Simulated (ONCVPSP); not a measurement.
**Pseudopotential generation for Au: ONCV, LDA (Perdew-Wang 92)**

Aim: build the potential from the settings below, then test how well it stands in for the atom: other configurations, scattering, ghost states and the plane-wave cutoff that it needs.

Method: ONCVPSP 4.0.1.1 (patched build), LDA (Perdew-Wang 92), scalar-relativistic.

**1. The design**

Typed settings, in words:

```
element                 : gold (Au, Z = 79)
type                    : optimised norm-conserving Vanderbilt (ONCV)
frozen core             : [Kr] 4d10
valence charge          : 33
reference configuration : 4f14 5s2 5p6 5d10 6s1
partial waves           : 5s+6s: rc 1.30 bohr, ncon 4, nbas 7, qcut 7.7 1/bohr, 2 projectors; 5p: rc 1.75 bohr, ncon 4, nbas 8, qcut 8 1/bohr, 2 projectors, debl 0.5 Ha; 5d: rc 1.80 bohr, ncon 4, nbas 9, qcut 10.2 1/bohr, 2 projectors, debl 1.4 Ha; 4f: rc 0.85 bohr, ncon 3, nbas 8, qcut 18.1 1/bohr, 1 projector
local potential         : polynomial inside 0.65 bohr (lpopt 5, dvloc0 0 Ha)
core correction         : Teter function, fcfact 4.5, rcfact 1.75
```

An earlier all-electron run gives the scale for the radii.

All-electron outer shells of the reference configuration (LDA (PZ), scalar-relativistic, ld1.x):

```tsv
shell	level (eV)	outermost node (bohr)	outermost maximum (bohr)
4d	-325.88	0.20	0.41
5s	-108.78	0.48	0.84
4f	-81.59	–	0.37
5p	-60.06	0.52	0.96
5d	-7.12	0.56	1.21
6s	-6.09	1.11	2.32
6p	-0.89	1.32	3.51
```

**2. Generation**

Contents of Au.dat:

```
# ATOM AND REFERENCE CONFIGURATION
# atsym  z   nc   nv     iexc    psfile
  Au 79.00    9    5  -001012      upf
#
#   n    l    f
    1    0    2.00
    2    0    2.00
    2    1    6.00
    3    0    2.00
    3    1    6.00
    3    2   10.00
    4    0    2.00
    4    1    6.00
    4    2   10.00
    4    3   14.00
    5    0    2.00
    5    1    6.00
    5    2   10.00
    6    0    1.00
#
# PSEUDOPOTENTIAL AND OPTIMIZATION
# lmax
    3
#
#   l,   rc,      ep,       ncon, nbas, qcut
    0    1.30    0.00    4    7    7.70
    1    1.75    0.00    4    8    8.00
    2    1.80    0.00    4    9   10.20
    3    0.85    0.00    3    8   18.10
#
# LOCAL POTENTIAL
# lloc, lpopt,  rc(5),   dvloc0
    4    5    0.65    0.00
#
# VANDERBILT-KLEINMAN-BYLANDER PROJECTORs
# l, nproj, debl
    0    2    0.40
    1    2    0.50
    2    2    1.40
    3    1    1.40
#
# MODEL CORE CHARGE
# icmod, fcfact, rcfact
    3    4.50    1.75
#
# LOG DERIVATIVE ANALYSIS
# epsh1, epsh2, depsh
   -5.00    5.00    0.04
#
# OUTPUT GRID
# rlmax, drl
    6.00    0.01
#
# TEST CONFIGURATIONS
# ncnf
    4
# nvcnf
#   n    l    f
    5
    4    3   14.00
    5    0    2.00
    5    1    6.00
    5    2   10.00
    6    0    0.00
#
    5
    4    3   14.00
    5    0    2.00
    5    1    6.00
    5    2    9.00
    6    0    0.00
#
    5
    4    3   14.00
    5    0    2.00
    5    1    6.00
    5    2    8.00
    6    0    0.00
#
    6
    4    3   14.00
    5    0    2.00
    5    1    6.00
    5    2   10.00
    6    0    0.00
    6    1    1.00
#
```

Launch:

```
$ oncvpsp.x < Au.dat > Au.out
```

Output in Au.out (without the consistency checks and plot data):

```text
ONCVPSP  (Optimized Norm-Conservinng Vanderbilt PSeudopotential)
scalar-relativistic version 4.0.1.1, modified

#   n    l    f        energy (Ha)
    1    0    2.00    -2.9665394E+03
    2    0    2.00    -5.2345781E+02
    2    1    6.00    -4.5265582E+02
    3    0    2.00    -1.2353693E+02
    3    1    6.00    -1.0300644E+02
    3    2   10.00    -8.1053434E+01
    4    0    2.00    -2.6789324E+01
    4    1    6.00    -2.0056086E+01
    4    2   10.00    -1.1975378E+01
    4    3   14.00    -2.9980874E+00
    5    0    2.00    -3.9974981E+00
    5    1    6.00    -2.2071868E+00
    5    2   10.00    -2.6150086E-01
    6    0    1.00    -2.2354007E-01

Reference configufation results
  iterations    29
  all-electron total energy (Ha)   -1.90013644D+04

Begin loop to  construct optimized pseudo wave functions
and semi-local pseudopoentials for all angular momenta

Calculating optimized projector #   1

 for l=   0

    Fraction of norm inside rc  0.889055
    Optimizing pswf for qcut=   7.70 a_B^-1,  ecut=  29.62 Ha
    Residual kinetic energy error=  7.39D-04 Ha

    Energy error per electron        Cutoff
         Ha          eV             Ha
         0.01000     0.27211       23.07
         0.00100     0.02721       28.91
         0.00010     0.00272       68.39
         0.00001     0.00027       97.58

Calculating optimized projector #   2

 for l=   0

    Fraction of norm inside rc  0.040137
    Optimizing pswf for qcut=   7.70 a_B^-1,  ecut=  29.62 Ha
    Residual kinetic energy error=  2.84D-04 Ha

    Energy error per electron        Cutoff
         Ha          eV             Ha
         0.01000     0.27211       19.32
         0.00100     0.02721       26.33
         0.00010     0.00272       41.49
         0.00001     0.00027       80.93

WARNING wellstate: negative energy specified for n= 6 l=  1
WARNING scattering state with energy  0.25000000
WARNING will be used for the first projector

   Wellstate for l =  1  n =  6
     eigenvalue =   0.2500
     asymptotic potential =   0.7500
     half-point radius =  3.3959

Calculating optimized projector #   1

 for l=   1

    Fraction of norm inside rc  0.950756
    Optimizing pswf for qcut=   8.00 a_B^-1,  ecut=  31.99 Ha
    Residual kinetic energy error=  2.01D-07 Ha

    Energy error per electron        Cutoff
         Ha          eV             Ha
         0.01000     0.27211       12.45
         0.00100     0.02721       15.47
         0.00010     0.00272       17.97
         0.00001     0.00027       21.00

Calculating optimized projector #   2

 for l=   1

    Fraction of norm inside rc  0.093999
    Optimizing pswf for qcut=   8.00 a_B^-1,  ecut=  31.99 Ha
    Residual kinetic energy error=  1.44D-06 Ha

    Energy error per electron        Cutoff
         Ha          eV             Ha
         0.01000     0.27211       10.25
         0.00100     0.02721       13.37
         0.00010     0.00272       18.87
         0.00001     0.00027       27.88

   Wellstate for l =  2  n =  6
     eigenvalue =   1.1385
     asymptotic potential =   1.6385
     half-point radius =  3.1298

Calculating optimized projector #   1

 for l=   2

    Fraction of norm inside rc  0.683341
    Optimizing pswf for qcut=  10.20 a_B^-1,  ecut=  51.98 Ha
    Residual kinetic energy error=  2.16D-09 Ha

    Energy error per electron        Cutoff
         Ha          eV             Ha
         0.01000     0.27211       16.92
         0.00100     0.02721       22.54
         0.00010     0.00272       27.78
         0.00001     0.00027       32.73

Calculating optimized projector #   2

 for l=   2

    Fraction of norm inside rc  0.169722
    Optimizing pswf for qcut=  10.20 a_B^-1,  ecut=  51.98 Ha
    Residual kinetic energy error=  1.40D-09 Ha

    Energy error per electron        Cutoff
         Ha          eV             Ha
         0.01000     0.27211       16.35
         0.00100     0.02721       21.68
         0.00010     0.00272       26.48
         0.00001     0.00027       30.73

Calculating optimized projector #   1

 for l=   3

    Fraction of norm inside rc  0.922551
    Optimizing pswf for qcut=  18.12 a_B^-1,  ecut= 164.18 Ha
    Residual kinetic energy error=  3.10D-04 Ha

    Energy error per electron        Cutoff
         Ha          eV             Ha
         0.01000     0.27211      140.33
         0.00100     0.02721      156.05
         0.00010     0.00272      385.16

Construct Vanderbilt / Kleinmman-Bylander projectors

B matrix Hermiticity error, ll=   0
   1   2    6.7705E-04

  Orthonormal projector coefficients  3.6398E+01  3.4753E+00

B matrix Hermiticity error, ll=   1
   1   2    4.0687E-04

  Orthonormal projector coefficients  2.3828E+01  1.5160E+00

B matrix Hermiticity error, ll=   2
   1   2    2.1794E-04

  Orthonormal projector coefficients  1.5533E+01  9.3235E-01

Model core correction analysis
  based on d2Exc/dn_idn_j

d2excae - all-electron derivatives

   -2.966403D-02   -1.118358D-02   -7.905659D-03   -3.214237D-03
   -7.740144D-04
   -1.118351D-02   -2.663786D-02   -2.331944D-02   -1.220437D-02
   -1.698647D-03
   -7.905624D-03   -2.331948D-02   -2.279649D-02   -1.467672D-02
   -2.591024D-03
   -3.214234D-03   -1.220443D-02   -1.467676D-02   -1.583869D-02
   -9.724041D-03
   -7.740158D-04   -1.698651D-03   -2.590976D-03   -9.722448D-03
   -2.325780D-02

d2excps - pseudofunction derivatives with no core correction

   -5.433877D-02   -1.856327D-02   -1.372755D-02   -3.992181D-03
   -1.390425D-03
   -1.856334D-02   -2.767322D-02   -2.422717D-02   -1.326387D-02
   -1.763403D-03
   -1.372763D-02   -2.422724D-02   -2.277443D-02   -1.499164D-02
   -2.699863D-03
   -3.992199D-03   -1.326395D-02   -1.499167D-02   -1.627072D-02
   -9.777498D-03
   -1.390442D-03   -1.763409D-03   -2.699816D-03   -9.775905D-03
   -2.326413D-02

rms 2nd derivative error    5.631742E-03

rmatch, rhocmatch    0.4906  178.9951

Teter function model core charge with specified parameters

d2excps - pseudofunction derivatives with core correction

   -2.703976D-02   -1.025421D-02   -7.788402D-03   -2.553395D-03
   -7.376208D-04
   -1.025420D-02   -1.972674D-02   -1.817543D-02   -1.102944D-02
   -1.320001D-03
   -7.788391D-03   -1.817542D-02   -1.811072D-02   -1.321874D-02
   -2.373579D-03
   -2.553390D-03   -1.102945D-02   -1.321873D-02   -1.552544D-02
   -9.672183D-03
   -7.376215D-04   -1.319995D-03   -2.373527D-03   -9.670590D-03
   -2.323406D-02

rms 2nd derivative error    2.363539E-03

Pseudoatom total energy -564.925134

Diagnostic tests using Vanderbilt-Kleinman-Bylander pseudopotentials
  1 or more projectors used as specified by nproj input data

   l    rcore       rmatch      e in        delta e   norm test  slope test

   0   1.3008089   1.3403042  -3.9974981   0.0000002   1.0002967   1.0003006
   0   1.3008089   1.3403042  -0.2235401   0.0000123   1.0000957   1.0000795

   1   1.7543350   1.8076004  -2.2071868   0.0000135   1.0003414   1.0003418
   1   1.7543350   1.8076004   0.2500000   0.0000246   1.0002467   1.0002467

   2   1.8076004   1.8624830  -0.2615009  -0.0000010   1.0001010   1.0001122
   2   1.8076004   1.8624830   1.1384991   0.0000084   1.0003342   1.0003342

   3   0.8506617   0.8764896  -2.9980874  -0.0004375   0.9998842   0.9998824

 Testing for bound ghosts
   n   l    E NL Schr. Eq   E Basis Diag.   E Cutoff

       0                      -22.552676    112.16  WARNING - GHOST(-)
   1   0       -3.997498       -3.997479    112.16
   2   0       -0.223528       -0.078812    112.16

       1                       -3.385739     99.05  WARNING - GHOST(-)
   2   1       -2.207173       -2.207163     99.05

   3   2       -0.261502       -0.259907    135.69

   4   3       -2.998525       -2.997920    410.95

 Testing for highly-localized positive-energy ghosts
       l    <radius>/rc     E Basis Diag.   E Cutoff

       2        0.909409        8.566939    135.69  WARNING - GHOST(+)

Test configuration 0

   n   l     f        eae           eps        diff
   1   0  2.0000-2966.53936523
   2   0  2.0000 -523.45781281
   2   1  6.0000 -452.65581677
   3   0  2.0000 -123.53693376
   3   1  6.0000 -103.00643959
   3   2 10.0000  -81.05343438
   4   0  2.0000  -26.78932438
   4   1  6.0000  -20.05608628
   4   2 10.0000  -11.97537840
   4   3 14.0000   -2.99808741   -2.99852487   -4.37D-04
   5   0  2.0000   -3.99749814   -3.99749795    1.93D-07
   5   1  6.0000   -2.20718679   -2.20717325    1.35D-05
   5   2 10.0000   -0.26150086   -0.26150190   -1.04D-06
   6   0  1.0000   -0.22354007   -0.22352776    1.23D-05

    Total energies and differences
      AE_ref= -1.90013644D+04  AE_tst= -1.90013644D+04  dif=  0.00D+00
      PS_ref= -5.64925134D+02  PS_tst= -5.64925134D+02  dif=  4.55D-13
      PSP excitation error= -4.55D-13

Test configuration 1

   n   l     f        eae           eps        diff
   1   0  2.0000-2966.85434151
   2   0  2.0000 -523.76991397
   2   1  6.0000 -452.96798968
   3   0  2.0000 -123.84982881
   3   1  6.0000 -103.31933752
   3   2 10.0000  -81.36604248
   4   0  2.0000  -27.10269651
   4   1  6.0000  -20.36946763
   4   2 10.0000  -12.28869521
   4   3 14.0000   -3.31151589   -3.31557628   -4.06D-03
   5   0  2.0000   -4.31244169   -4.31299794   -5.56D-04
   5   1  6.0000   -2.52369646   -2.52389857   -2.02D-04
   5   2 10.0000   -0.57401937   -0.57397581    4.36D-05

    Total energies and differences
      AE_ref= -1.90013644D+04  AE_tst= -1.90010054D+04  dif=  3.59D-01
      PS_ref= -5.64925134D+02  PS_tst= -5.64566035D+02  dif=  3.59D-01
      PSP excitation error= -1.61D-04

Test configuration 2

   n   l     f        eae           eps        diff
   1   0  2.0000-2967.34218922
   2   0  2.0000 -524.25911113
   2   1  6.0000 -453.45714332
   3   0  2.0000 -124.33791277
   3   1  6.0000 -103.80741529
   3   2 10.0000  -81.85437696
   4   0  2.0000  -27.59020937
   4   1  6.0000  -20.85693626
   4   2 10.0000  -12.77614107
   4   3 14.0000   -3.79854959   -3.79966665   -1.12D-03
   5   0  2.0000   -4.79441674   -4.79449805   -8.13D-05
   5   1  6.0000   -2.99934231   -2.99946315   -1.21D-04
   5   2  9.0000   -1.01534457   -1.01533689    7.67D-06

    Total energies and differences
      AE_ref= -1.90013644D+04  AE_tst= -1.90002152D+04  dif=  1.15D+00
      PS_ref= -5.64925134D+02  PS_tst= -5.63775757D+02  dif=  1.15D+00
      PSP excitation error= -2.56D-04

Test configuration 3

   n   l     f        eae           eps        diff
   1   0  2.0000-2967.89280588
   2   0  2.0000 -524.81150729
   2   1  6.0000 -454.00952542
   3   0  2.0000 -124.88772498
   3   1  6.0000 -104.35721869
   3   2 10.0000  -82.40468784
   4   0  2.0000  -28.13842851
   4   1  6.0000  -21.40500587
   4   2 10.0000  -13.32408265
   4   3 14.0000   -4.34562813   -4.34222178    3.41D-03
   5   0  2.0000   -5.33186835   -5.33139378    4.75D-04
   5   1  6.0000   -3.52736970   -3.52759155   -2.22D-04
   5   2  8.0000   -1.50382493   -1.50390795   -8.30D-05

    Total energies and differences
      AE_ref= -1.90013644D+04  AE_tst= -1.89989595D+04  dif=  2.40D+00
      PS_ref= -5.64925134D+02  PS_tst= -5.62519678D+02  dif=  2.41D+00
      PSP excitation error= -5.84D-04

Test configuration 4

   n   l     f        eae           eps        diff
   1   0  2.0000-2966.61807988
   2   0  2.0000 -523.53488543
   2   1  6.0000 -452.73288444
   3   0  2.0000 -123.61462545
   3   1  6.0000 -103.08412529
   3   2 10.0000  -81.13094272
   4   0  2.0000  -26.86735773
   4   1  6.0000  -20.13412115
   4   2 10.0000  -12.05336956
   4   3 14.0000   -3.07614231   -3.07866743   -2.53D-03
   5   0  2.0000   -4.07638445   -4.07663698   -2.53D-04
   5   1  6.0000   -2.28679523   -2.28684184   -4.66D-05
   5   2 10.0000   -0.33768853   -0.33764568    4.29D-05
   6   1  1.0000   -0.07388162   -0.07388960   -7.98D-06

    Total energies and differences
      AE_ref= -1.90013644D+04  AE_tst= -1.90011660D+04  dif=  1.98D-01
      PS_ref= -5.64925134D+02  PS_tst= -5.64726746D+02  dif=  1.98D-01
      PSP excitation error= -6.96D-05
```

Run time: 6.6 s. Hardware: 1 thread of Neoverse-N1, shared host.

The projector energies used in the p channel were -2.207, 0.250 Ha; the program set a typed value aside.

Partial waves on a coarse radial grid (AE all-electron, PS pseudo):

| r (bohr) | 5s AE | 5s PS |
| --- | --- | --- |
| 0.090 | 0.1465 | 0.0694 |
| 0.180 | 0.2544 | 0.1597 |
| 0.270 | -0.5391 | 0.2835 |
| 0.360 | -0.6455 | 0.4411 |
| 0.450 | -0.1894 | 0.6213 |
| 0.540 | 0.3890 | 0.8053 |
| 0.630 | 0.8498 | 0.9709 |
| 0.720 | 1.1274 | 1.0972 |
| 0.810 | 1.2396 | 1.1676 |
| 0.900 | 1.2329 | 1.1749 |
| 0.990 | 1.1514 | 1.1215 |
| 1.080 | 1.0307 | 1.0210 |
| 1.170 | 0.8955 | 0.8939 |
| 1.260 | 0.7611 | 0.7609 |
| 1.350 | 0.6363 | 0.6361 |
| 1.440 | 0.5253 | 0.5252 |
| 1.530 | 0.4294 | 0.4293 |
| 1.620 | 0.3483 | 0.3482 |
| 1.710 | 0.2807 | 0.2806 |
| 1.800 | 0.2251 | 0.2250 |
| 1.890 | 0.1797 | 0.1797 |
| 1.980 | 0.1430 | 0.1430 |
| 2.070 | 0.1135 | 0.1135 |
| 2.160 | 0.0898 | 0.0898 |
| 2.250 | 0.0710 | 0.0709 |
| 2.340 | 0.0560 | 0.0559 |

Densities times 4π (e/bohr³); a dash where the program caps the true core:

| r (bohr) | pseudo valence | true core | model core |
| --- | --- | --- | --- |
| 0.090 | 2.033 | – | 777.9 |
| 0.270 | 87.47 | 682 | 587.4 |
| 0.450 | 201.5 | 248.1 | 329.6 |
| 0.630 | 76.2 | 46.47 | 132.3 |
| 0.810 | 30.39 | 6.469 | 35.1 |
| 0.990 | 18.54 | 0.8379 | 5.104 |
| 1.170 | 11.31 | 0.1086 | 0.21 |
| 1.350 | 6.693 | 0.01433 | 0.009273 |
| 1.530 | 3.938 | 0.001943 | 0.009523 |
| 1.710 | 2.361 | 0.0002674 | 1.062e-05 |
| 1.890 | 1.461 | 3.763e-05 | 0.0007646 |
| 2.070 | 0.9341 | 5.373e-06 | 8.686e-05 |
| 2.250 | 0.6135 | 7.806e-07 | 5.801e-05 |

**3. The configuration tests of the same run**

Excitation and ionisation energies from 4f14 5s2 5p6 5d10 6s1, with the error of the potential.

```csv
valence configuration,charge,ΔE all-electron (eV),error AE − PS (meV)
4f14 5s2 5p6 5d10 6s0,+1,9.767,-4.4
4f14 5s2 5p6 5d9 6s0,+2,31.269,-7.0
4f14 5s2 5p6 5d8 6s0,+3,65.440,-16
4f14 5s2 5p6 5d10 6s0 6p1,0,5.397,-1.9
```

**4. Does it scatter like the atom?**

Taken from the files of the generation run. The phase is arctan(r·R′/R) of the radial function R, unwrapped, with energies in Ha. A pole is an energy at which the radial function vanishes at the test radius. The pseudo phase is shifted by a multiple of π to meet the all-electron one at the reference energy. Levels narrower than the energy grid can be missing from the poles. The last column is the largest difference on the grid between −0.5 and +0.5 Ha.

```tsv
channel	radius (bohr)	reference (Ha)	poles AE	poles PS	window around the reference with phases within 0.05 rad (Ha)	largest difference near zero (rad)
s	1.32	-0.22	-2.63	-2.63	the whole range	0.000
p	1.78	-2.21	-1.85	-3.37, -1.85	above -3.4	0.000
d	1.83	-0.26	0.66	0.66	the whole range	0.000
f	0.86	-3.00	-1.71	-1.65	below 1.2	0.032
```

Phases (rad) along the scan:

| E (Ha) | f AE | f PS | s AE | s PS |
| --- | --- | --- | --- | --- |
| -4.96 | 0.314 | 0.359 | -0.570 | -0.570 |
| -4.48 | -0.118 | -0.076 | -1.062 | -1.062 |
| -4.00 | -0.618 | -0.598 | -1.302 | -1.302 |
| -3.52 | -1.003 | -1.000 | -1.435 | -1.435 |
| -3.04 | -1.247 | -1.247 | -1.519 | -1.519 |
| -2.56 | -1.402 | -1.400 | -1.579 | -1.579 |
| -2.08 | -1.508 | -1.503 | -1.627 | -1.627 |
| -1.60 | -1.587 | -1.578 | -1.668 | -1.668 |
| -1.12 | -1.649 | -1.635 | -1.705 | -1.705 |
| -0.64 | -1.701 | -1.682 | -1.742 | -1.742 |
| -0.16 | -1.747 | -1.722 | -1.780 | -1.780 |
| 0.32 | -1.790 | -1.758 | -1.821 | -1.821 |
| 0.80 | -1.831 | -1.791 | -1.870 | -1.870 |
| 1.28 | -1.873 | -1.822 | -1.929 | -1.929 |
| 1.76 | -1.915 | -1.853 | -2.005 | -2.005 |
| 2.24 | -1.962 | -1.884 | -2.109 | -2.109 |
| 2.72 | -2.012 | -1.916 | -2.260 | -2.261 |
| 3.20 | -2.069 | -1.950 | -2.491 | -2.494 |
| 3.68 | -2.134 | -1.985 | -2.841 | -2.849 |
| 4.16 | -2.212 | -2.024 | -3.289 | -3.301 |
| 4.64 | -2.304 | -2.066 | -3.696 | -3.709 |

**5. Plane-wave cutoff and ghosts**

From the same output: the cutoffs (Ha) at which the residual kinetic energy of the hardest occupied pseudo-wave falls to 1 and 0.1 mHa per electron are 156 Ha and 385 Ha.

The program's own ghost test: GHOST(-) flagged for s at -613.7 eV, p at -92.1 eV; GHOST(+) flagged for d at 233.1 eV.

Cutoff (Ha) at which the first wave of each channel reaches a given error (Ha per electron):

| error | s | p | d | f |
| --- | --- | --- | --- | --- |
| 1.0e-02 | 23.1 | 12.4 | 16.9 | 140.3 |
| 3.2e-03 | 26.0 | 14.0 | 19.7 | 148.0 |
| 1.0e-03 | 28.9 | 15.5 | 22.5 | 156.0 |
| 3.2e-04 | 43.8 | 16.7 | 25.2 | 165.4 |
| 1.0e-04 | 68.4 | 18.0 | 27.8 | 385.2 |
| 3.2e-05 | 76.1 | 19.5 | 30.2 | 544.7 |

**6. Results**

| quantity | value |
| --- | --- |
| cutoffs for 1 and 0.1 mHa per electron, occupied waves | 156 Ha and 385 Ha |
| bound ghosts | s at -613.69 eV, p at -92.13 eV |
| GHOST(+) flags | d at 233 eV |
| largest miss of a reference level | 12 meV (4f) |
| largest test error (AE − PS) | -16 meV, for 4f14 5s2 5p6 5d8 6s0 |
| largest phase difference near zero energy, channels read | 0.032 rad |
| rms error of d²Exc/dn², without and with the model core | 5.63 and 2.36 mHa |
| projector energies reset by the program | p: -2.207, 0.250 Ha |

What this shows: A bound ghost (s, p) makes it unfit for use: electrons can fall into a state that the atom doesn't have. The worst unpolarised test, 4f14 5s2 5p6 5d8 6s0, is off by 16 meV on 65.4 eV; by total energies transferability rates as good. Atomic tests can pass in spite of a ghost, since they solve only for the levels asked. By its cutoff, 156 Ha for the looser tolerance, it is very hard. At the looser tolerance the 4f wave is the slowest; 5s needs 29 Ha. Near zero energy the largest phase difference among the channels read is 0.03 rad, in the f channel. The pseudo curves have a pole with no partner nearby in the atom's: p at -3.37 Ha. The program also flags highly localised states, GHOST(+) (d). All of this concerns the isolated atom, not yet a solid.
